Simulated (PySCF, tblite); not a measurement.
**C₄H₁₀BOP: geometry, infrared bands and NMR shifts**

Wanted: the infrared bands and NMR shifts of C₄H₁₀BOP (`[H][P@OH25+]([H])([H])[B@@H-]1CCC(=C)O1`), by calculation.

Computed with tblite 0.8.0 and PySCF 2.14.0, with density-fitted response routines of our own, on a single molecule in the gas phase. Atoms are numbered from 0 throughout.

**1. The molecule as given**

17 atoms, charge 0, multiplicity 1; geometry from: force field or distance geometry start.

Bonds of the start (Å): C0–C1 1.29, C1–C2 1.51, C2–C3 1.53, C3–B4 1.59, B4–P5 1.91, B4–O6 1.51, O6–C1 1.41, C0–H7 1.10, C0–H8 1.09, C2–H9 1.11, C2–H10 1.10, C3–H11 1.10, C3–H12 1.10, B4–H13 1.17, P5–H14 1.42, P5–H15 1.38, P5–H16 1.40.

**2. Geometry optimisation with GFN2-xTB**

What the job is given:

```
{"job": {"kind": "relax", "xc": "GFN2-xTB", "basis": "xTB"}, "charge": 0, "multiplicity": 1}
C     -1.959700     1.472900    -0.259400
C     -1.239000     0.514400     0.202600
C     -1.336200    -0.956200    -0.134000
C      0.126600    -1.168300    -0.512900
B      0.837300    -0.512200     0.751800
P      2.330800     0.512700     0.158400
O     -0.178000     0.541000     1.130500
H     -1.798600     2.513800     0.066500
H     -2.763800     1.315700    -0.980000
H     -1.578700    -1.488900     0.809300
H     -2.033800    -1.134400    -0.962600
H      0.318700    -2.241000    -0.650400
H      0.261900    -0.565200    -1.425400
H      1.087500    -1.241400     1.625900
H      2.618000     1.408000     1.218300
H      3.442200    -0.249800    -0.141500
H      1.857600     1.290700    -0.907100
```

Launch:

```
OMP_NUM_THREADS=1 python probes_run.py task.json out
```

The driver reads the jobs from task.json and runs them one after another.

The program printed:

```text
step      E/eV     max force
  0    -583.37722    4.232
  1    -583.54444    3.357
  2    -583.72698    1.222
  3    -583.90119    1.542
  4    -583.97949    1.217
  5    -584.03922    0.479
  6    -584.06624    0.451
  7    -584.10558    0.544
  8    -584.13114    0.517
  9    -584.15683    0.358
 10    -584.17821    0.436
 11    -584.19953    0.427
 12    -584.21601    0.273
 13    -584.22777    0.232
 14    -584.23721    0.292
 15    -584.24791    0.384
 16    -584.26193    0.389
 17    -584.27901    0.354
 18    -584.29525    0.281
 19    -584.30785    0.211
 20    -584.31827    0.215
 21    -584.33110    0.323
 22    -584.34750    0.384
 23    -584.36330    0.319
 24    -584.37489    0.245
 25    -584.38256    0.211
 26    -584.38979    0.221
 27    -584.39861    0.243
 28    -584.40745    0.252
 29    -584.41506    0.251
 30    -584.42126    0.197
 31    -584.42635    0.177
 32    -584.43007    0.139
 33    -584.43203    0.099
 34    -584.43352    0.103
 35    -584.43567    0.147
 36    -584.43757    0.140
 37    -584.43928    0.092
 38    -584.44091    0.094
 39    -584.44305    0.125
 40    -584.44587    0.147
 41    -584.44868    0.135
 42    -584.45058    0.097
 43    -584.45179    0.087
 44    -584.45292    0.083
 45    -584.45415    0.090
 46    -584.45545    0.117
 47    -584.45666    0.103
 48    -584.45781    0.103
 49    -584.45899    0.093
 50    -584.46027    0.093
 51    -584.46158    0.087
 52    -584.46303    0.115
 53    -584.46476    0.123
 54    -584.46673    0.097
 55    -584.46865    0.105
 56    -584.47030    0.078
 57    -584.47175    0.095
 58    -584.47351    0.117
 59    -584.47563    0.184
 60    -584.47931    0.213
 61    -584.48374    0.289
 62    -584.49165    0.525
 63    -584.49144    0.415
 64    -584.51230    0.361
 65    -584.52395    0.904
 66    -584.55026    0.460
 67    -584.57906    0.311
 68    -584.60160    0.374
 69    -584.61892    0.434
 70    -584.63011    0.232
 71    -584.64934    0.248
 72    -584.65957    0.366
 73    -584.66793    0.200
 74    -584.67312    0.198
 75    -584.67678    0.125
 76    -584.67931    0.121
 77    -584.68151    0.095
 78    -584.68288    0.107
 79    -584.68424    0.122
 80    -584.68558    0.094
 81    -584.68667    0.089
 82    -584.68790    0.097
 83    -584.68927    0.080
 84    -584.69052    0.077
 85    -584.69162    0.083
 86    -584.69284    0.080
 87    -584.69399    0.097
 88    -584.69488    0.091
 89    -584.69558    0.078
 90    -584.69637    0.072
 91    -584.69743    0.120
 92    -584.69902    0.148
 93    -584.70095    0.116
 94    -584.70254    0.070
 95    -584.70331    0.061
 96    -584.70382    0.058
 97    -584.70416    0.055
 98    -584.70464    0.055
 99    -584.70523    0.053
100    -584.70568    0.062
101    -584.70608    0.060
102    -584.70641    0.045
103    -584.70670    0.038
104    -584.70692    0.030
105    -584.70706    0.029
106    -584.70720    0.031
107    -584.70742    0.031
108    -584.70781    0.051
109    -584.70851    0.068
110    -584.70962    0.097
111    -584.71086    0.092
112    -584.71155    0.156
113    -584.71079    0.198
114    -584.71368    0.119
115    -584.71438    0.051
116    -584.71526    0.063
117    -584.71629    0.092
118    -584.71691    0.083
119    -584.71775    0.060
120    -584.71850    0.063
121    -584.71925    0.084
122    -584.71967    0.097
123    -584.72052    0.060
124    -584.72139    0.078
125    -584.72250    0.086
126    -584.72422    0.091
127    -584.72547    0.060
128    -584.72640    0.057
129    -584.72689    0.080
130    -584.72658    0.116
131    -584.72765    0.064
132    -584.72817    0.059
133    -584.73000    0.131
134    -584.73234    0.152
135    -584.73451    0.148
136    -584.73678    0.164
137    -584.74205    0.182
138    -584.74729    0.146
139    -584.75052    0.202
140    -584.75326    0.096
141    -584.75501    0.109
142    -584.75723    0.114
143    -584.75899    0.129
144    -584.76098    0.081
145    -584.76211    0.073
146    -584.76334    0.062
147    -584.76473    0.087
148    -584.76600    0.091
149    -584.76713    0.072
150    -584.76821    0.083
151    -584.76924    0.070
152    -584.77019    0.086
153    -584.77114    0.081
154    -584.77229    0.090
155    -584.77417    0.100
156    -584.77690    0.122
157    -584.78064    0.188
158    -584.78224    0.192
159    -584.78823    0.168
160    -584.79039    0.386
161    -584.79578    0.161
162    -584.79774    0.122
163    -584.80006    0.078
164    -584.80094    0.114
165    -584.80170    0.077
166    -584.80238    0.059
167    -584.80303    0.049
168    -584.80390    0.097
169    -584.80485    0.108
170    -584.80602    0.101
171    -584.80730    0.098
172    -584.80861    0.120
173    -584.80990    0.092
174    -584.81130    0.073
175    -584.81267    0.094
176    -584.81379    0.064
177    -584.81498    0.066
178    -584.81607    0.102
179    -584.81565    0.181
180    -584.81791    0.086
181    -584.81875    0.059
182    -584.81967    0.052
183    -584.81985    0.042
184    -584.82003    0.027
185    -584.82012    0.024
186    -584.82019    0.018
187    -584.82024    0.020
188    -584.82029    0.017
189    -584.82033    0.016
190    -584.82038    0.016
191    -584.82042    0.013
192    -584.82047    0.016
193    -584.82052    0.017
194    -584.82057    0.020
195    -584.82064    0.022
196    -584.82071    0.024
197    -584.82081    0.024
198    -584.82092    0.026
199    -584.82105    0.029
200    -584.82116    0.034
201    -584.82128    0.034
202    -584.82144    0.034
203    -584.82170    0.048
204    -584.82195    0.054
205    -584.82236    0.049
206    -584.82260    0.037
207    -584.82282    0.027
208    -584.82293    0.028
209    -584.82311    0.025
210    -584.82325    0.026
211    -584.82339    0.022
212    -584.82348    0.020
213    -584.82352    0.014
214    -584.82355    0.018
215    -584.82358    0.013
216    -584.82362    0.012
217    -584.82366    0.015
218    -584.82372    0.019
219    -584.82377    0.019
220    -584.82384    0.016
221    -584.82392    0.023
222    -584.82401    0.028
223    -584.82412    0.026
224    -584.82423    0.038
225    -584.82435    0.027
226    -584.82446    0.041
227    -584.82457    0.025
228    -584.82465    0.023
229    -584.82472    0.011
230    -584.82474    0.008
```

Along the way: (not every step is listed)

```tsv
step	energy from step 0 (eV)	largest force (eV/Å)
0	0.0000	4.2320
1	-0.1672	3.3571
2	-0.3498	1.2222
3	-0.5240	1.5416
4	-0.6023	1.2165
5	-0.6620	0.4790
6	-0.6890	0.4507
7	-0.7284	0.5440
8	-0.7539	0.5174
29	-1.0378	0.2514
50	-1.0831	0.0931
71	-1.2721	0.2484
92	-1.3218	0.1481
113	-1.3336	0.1980
134	-1.3551	0.1523
155	-1.3970	0.1001
176	-1.4366	0.0642
197	-1.4436	0.0243
218	-1.4465	0.0193
225	-1.4471	0.0267
226	-1.4472	0.0408
227	-1.4474	0.0255
228	-1.4474	0.0229
229	-1.4475	0.0114
230	-1.4475	0.0075
```

Close pairs (by a distance rule), those that changed most:

```tsv
bond	before (Å)	after (Å)	change (Å)
B4–P5	1.906	3.435	+1.529
B4–O6	1.511	1.343	-0.169
C0–C1	1.285	1.323	+0.038
C1–O6	1.410	1.374	-0.035
P5–H14	1.417	1.385	-0.032
C0–H7	1.103	1.075	-0.028
C2–H9	1.110	1.091	-0.020
C0–H8	1.091	1.074	-0.017
```

The final coordinates are the input of the step that follows.

**3. Vibrational analysis with GFN2-xTB**

What the job is given:

```
{"job": {"kind": "ir", "xc": "GFN2-xTB", "basis": "xTB"}, "charge": 0, "multiplicity": 1}
C     -1.148268     1.505177    -0.323883
C     -0.750784     0.252394    -0.172001
C     -1.587517    -0.994709    -0.340267
C     -0.632351    -2.161286    -0.030642
B      0.725884    -1.396347     0.292118
P      2.559652     1.500886     0.491079
O      0.538162    -0.071918     0.178159
H     -0.476740     2.332054    -0.181499
H     -2.162170     1.730284    -0.598103
H     -2.438486    -0.965130     0.341209
H     -1.980260    -1.042801    -1.356844
H     -0.995464    -2.762544     0.802971
H     -0.546345    -2.840357    -0.878862
H      1.773986    -1.810198     0.585367
H      1.625717     2.161096     1.271786
H      3.453530     2.567332     0.595355
H      2.034455     2.008098    -0.685850
```

The program printed:

```text
mode    cm-1     km/mol
  1      18.5      0.01
  2      54.3      0.99
  3      88.2      0.36
  4     106.0     13.02
  5     131.3     10.96
  6     242.1      0.03
  7     290.9      9.19
  8     309.0      0.71
  9     366.4      0.18
 10     494.1      0.06
 11     604.2      0.72
 12     620.0      0.64
 13     703.7      6.73
 14     728.1      2.93
 15     806.2     98.29
 16     829.6     12.39
 17     856.6     10.32
 18     874.7      5.44
 19     907.4      3.57
 20     920.1     26.89
 21    1033.7     44.66
 22    1061.4      2.31
 23    1101.0      5.72
 24    1145.1     10.24
 25    1165.2     21.81
 26    1172.6      6.15
 27    1185.6    154.18
 28    1188.1      2.74
 29    1229.3    112.67
 30    1262.9    178.09
 31    1272.9     59.20
 32    1382.1      3.05
 33    1452.7      0.25
 34    1475.4     14.21
 35    1721.7     58.82
 36    2259.7     96.78
 37    2359.9    213.88
 38    2403.9    156.16
 39    2704.0    106.55
 40    2971.3      3.45
 41    2992.0     45.62
 42    2994.1     25.38
 43    3011.0     30.41
 44    3127.0      4.04
 45    3161.5     30.58
```

Which atoms move in the most intense modes:

```tsv
cm⁻¹	km/mol	atoms
806	98.3	H13 21 %, B4 20 %, H12 11 %, H11 11 %
1186	154.2	C1 24 %, C3 16 %, H12 14 %
1229	112.7	C1 29 %, O6 19 %, B4 15 %
1263	178.1	B4 32 %, O6 17 %, H12 13 %, H11 13 %
2260	96.8	H15 66 %, H16 16 %, H14 16 %
2360	213.9	H16 34 %, H14 32 %, H15 31 %
2404	156.2	H14 50 %, H16 47 %
2704	106.5	H13 92 %
```

The optimised geometry no longer has the bonds of the starting formula, so what follows describes that rearranged structure.

**4. NMR shieldings: PBE0/pcSseg-1**

The job, as its differences from that of step 3:

```diff
@@ -1,2 +1,2 @@
-{"job": {"kind": "ir", "xc": "GFN2-xTB", "basis": "xTB"}, "charge": 0, "multiplicity": 1}
+{"job": {"kind": "nmr", "xc": "PBE0", "basis": "pcSseg-1"}, "charge": 0, "multiplicity": 1}
 C     -1.148268     1.505177    -0.323883
```

Method: GIAO PBE0/pcSseg-1 NMR shielding, non-relativistic, gas phase.

The program printed:

```text
coarse grid: 14344 points
cycle   1  E = -599.2537680907  dE =  7.944e-01  |g| = 5.868e-01  |ddm| = 3.584e+00
cycle   2  E = -599.2006604129  dE =  5.311e-02  |g| = 8.052e-01  |ddm| = 1.050e+00
cycle   3  E = -599.3247828123  dE = -1.241e-01  |g| = 1.132e-01  |ddm| = 6.430e-01
cycle   4  E = -599.3271256435  dE = -2.343e-03  |g| = 3.412e-02  |ddm| = 9.627e-02
cycle   5  E = -599.3273522748  dE = -2.266e-04  |g| = 1.210e-02  |ddm| = 3.296e-02
cycle   6  E = -599.3273846993  dE = -3.242e-05  |g| = 4.944e-03  |ddm| = 1.493e-02
cycle   7  E = -599.3273905106  dE = -5.811e-06  |g| = 7.543e-04  |ddm| = 4.725e-03
final grid: 132896 points
cycle   8  E = -599.3791077495  dE = -3.976e-05  |g| = 9.923e-03  |ddm| = 3.026e-02
cycle   9  E = -599.3790875185  dE =  2.023e-05  |g| = 1.457e-02  |ddm| = 1.751e-02
cycle  10  E = -599.3791281527  dE = -4.063e-05  |g| = 1.589e-03  |ddm| = 1.032e-02
cycle  11  E = -599.3791286966  dE = -5.439e-07  |g| = 2.300e-04  |ddm| = 1.564e-03
cycle  12  E = -599.3791287038  dE = -7.175e-09  |g| = 1.367e-04  |ddm| = 2.875e-04
cycle  13  E = -599.3791287082  dE = -4.391e-09  |g| = 3.586e-05  |ddm| = 1.246e-04
cycle  14  E = -599.3791287085  dE = -3.325e-10  |g| = 6.809e-06  |ddm| = 3.830e-05
converged SCF energy = -599.3791287085

GIAO shielding tensors (ppm)
atom      isotropic    diamagn.    paramagn.     s11        s22        s33       span
  0 C       91.576     255.327    -163.752     -3.316    113.304    164.738    168.054
  1 C       10.025     254.561    -244.536    -93.992     59.587     64.481    158.473
  2 C      158.650     250.336     -91.686    136.255    158.578    181.118     44.864
  3 C      166.202     256.979     -90.777    156.560    159.306    182.739     26.179
  4 B       46.913     194.078    -147.165     -5.726     53.206     93.258     98.984
  5 P      595.714     966.298    -370.584    550.066    606.825    630.252     80.186
  6 O       30.743     399.179    -368.436   -168.042      7.300    252.971    421.013
  7 H       26.693      32.826      -6.133     23.676     26.260     30.143      6.467
  8 H       27.061      30.938      -3.877     24.885     26.061     30.237      5.352
  9 H       29.068      30.384      -1.316     23.800     28.681     34.721     10.921
 10 H       29.063      30.444      -1.381     23.821     28.657     34.710     10.889
 11 H       30.349      30.537      -0.187     25.435     28.672     36.940     11.505
 12 H       30.362      30.609      -0.247     25.495     28.663     36.930     11.434
 13 H       25.990      30.675      -4.685     24.547     24.785     28.639      4.091
 14 H       30.019      31.276      -1.257     24.956     29.346     35.756     10.800
 15 H       30.234      29.029       1.206     25.444     25.724     39.535     14.091
 16 H       30.039      31.300      -1.262     24.957     29.439     35.720     10.763
```

Wall time 55 s (1 thread of Arm Neoverse N1, shared host); peak memory 0.8 GiB.

The references, computed at this level on geometries of the same kind, shield at (ppm): 1H TMS 31.72, 13C TMS 186.9, 17O H2O 336.1, 31P H3PO4 318.4, 11B BF3·OEt2 100.1. Their shielding less the atom's gives the shift. The references are single molecules in the gas phase, so shifts against H2O, NH3, PH3, H3PO4 or CFCl3 are not on the usual liquid scales and can be off by tens of ppm. Each atom is listed at this fixed geometry, with no averaging over motion; a spectrum would average atoms that exchange fast.

```tsv
atoms	σ (ppm)	δ (ppm)
C1	10.0	176.9
C0	91.6	95.3
C2	158.7	28.3
C3	166.2	20.7
H13	25.99	5.73
H7	26.69	5.02
H8	27.06	4.66
H10	29.06	2.65
H9	29.07	2.65
H14	30.02	1.70
H16	30.04	1.68
H15	30.23	1.48
H11	30.35	1.37
H12	30.36	1.35
B4	46.9	53.2
P5	595.7	-277.3
O6	30.7	305.3
```

Charges from the same density, by scheme (e):

```tsv
atoms	Mulliken	IAO	Hirshfeld	ESP fit
C0	-0.15	-0.39	-0.14	-0.65
C1	0.00	0.20	0.08	0.24
C2	-0.16	-0.29	-0.07	0.00
C3	-0.50	-0.43	-0.15	-0.35
B4	0.49	0.28	0.20	0.47
P5	-0.10	0.06	0.03	-0.26
O6	-0.47	-0.32	-0.10	-0.17
```

Mayer bond orders: C0–C1 1.97, C1–C2 1.03, C2–C3 1.04, C3–B4 0.94, B4–P5 -0.02, B4–O6 1.19, O6–C1 0.88.

Ring of atoms C1, C2, C3, B4, O6: NICS(0) -1.5, NICS(1) -3.0, NICS(1)zz -3.7 ppm (means of both faces).

Orbitals, density, ELF and potential are computed afterwards from the orbital file.

Frontier orbitals at PBE0/pcSseg-1, with the share of their density that lies nearest to each atom:

```tsv
orbital	energy (eV)	lies on
HOMO	-7.11	C0 33 %; C1 21 %; P5 11 %
LUMO	-0.35	B4 45 %; H13 15 %; O6 9 %
```

ELF in a plane through or near 11 of the atoms.

Values, 10 rows by 14 columns:
```
0.00 0.00 0.00 0.00 0.00 0.00 0.00 0.00 0.00 0.00 0.00 0.00 0.00 0.00
0.00 0.00 0.00 0.00 0.00 0.00 0.01 0.16 0.00 0.00 0.00 0.00 0.00 0.00
0.00 0.00 0.00 0.00 0.00 0.34 0.45 1.00 0.43 0.00 0.00 0.00 0.00 0.00
0.00 0.00 0.00 0.00 0.03 1.00 0.50 0.64 0.02 0.11 0.02 0.00 0.00 0.00
0.00 0.00 0.02 0.07 0.09 0.06 0.25 0.85 0.79 0.63 0.08 0.00 0.00 0.00
0.00 0.06 0.98 0.72 0.25 0.11 0.87 0.68 0.45 0.81 0.10 0.00 0.00 0.00
0.00 0.09 0.99 0.89 0.23 0.82 0.17 0.47 0.95 0.51 0.24 0.01 0.00 0.00
0.00 0.00 0.02 0.30 0.94 0.36 0.86 1.00 0.31 0.03 0.02 0.00 0.00 0.00
0.00 0.00 0.00 0.00 0.04 0.00 0.43 0.98 0.10 0.00 0.00 0.00 0.00 0.00
0.00 0.00 0.00 0.00 0.00 0.00 0.00 0.00 0.00 0.00 0.00 0.00 0.00 0.00
```
The map spans 13.7 Å across and 10.9 Å up, centred on the molecule. Atoms in the plane (x, y in Å): C0 (-0.3, 1.9), C1 (0.3, 0.7), C2 (1.8, 0.6), C3 (2.0, -1.0), B4 (0.5, -1.5), P5 (-2.9, -1.0), O6 (-0.3, -0.5), H7 (-1.4, 1.9), H8 (0.2, 2.8), H13 (0.1, -2.6), H15 (-4.2, -0.9).

On the surface of density 0.002 e/bohr³ the electrostatic potential runs from -1.12 V near P5 to 1.04 V near B4.

**5. What came out**

| quantity | value |
| --- | --- |
| strongest single infrared mode (GFN2-xTB) | 2360 cm⁻¹, 214 km/mol |
| zero-point energy (GFN2-xTB) | 81.2 kcal/mol |
| 13C shifts against TMS (PBE0/pcSseg-1) | 176.9, 95.3, 28.3, 20.7 ppm |
| 1H shifts against TMS (PBE0/pcSseg-1) | 5.73, 5.02, 4.66, 2.65, 2.65, 1.70, 1.68, 1.48, 1.37, 1.35 ppm |
| 11B shifts against BF3·OEt2 (PBE0/pcSseg-1) | 53.2 ppm |
| 31P shifts against H3PO4 (PBE0/pcSseg-1) | -277.3 ppm |
| 17O shifts against H2O (PBE0/pcSseg-1) | 305.3 ppm |
| surface potential, least and greatest | -1.12 V and 1.04 V |

What this shows: The optimisation took 230 steps and gained 1.448 eV; among the close pairs (by a distance rule), B4–P5 changed most, from 1.906 to 3.435 Å. No mode is imaginary among the 45: a minimum at this level. The strongest single mode, at 2360 cm⁻¹, has its largest shares on H16, H14 and H15 (the list is cut at 3 atoms). Unscaled tight-binding wavenumbers are off by several per cent, some by more. Its intensities can rank the bands wrongly. The structure rearranged or came apart on optimisation; the results belong to the end geometry, not to the formula as drawn. Shifts at one fixed geometry are not the observed spectrum, which averages over the motion. At PBE0/pcSseg-1: Shielding is most anisotropic at O6 (span 421 ppm, paramagnetic term -368 ppm). At PBE0/pcSseg-1, counted by nearest atom on the grid, the HOMO lies on C0 33 %; C1 21 %, the LUMO on B4 45 %; H13 15 %.
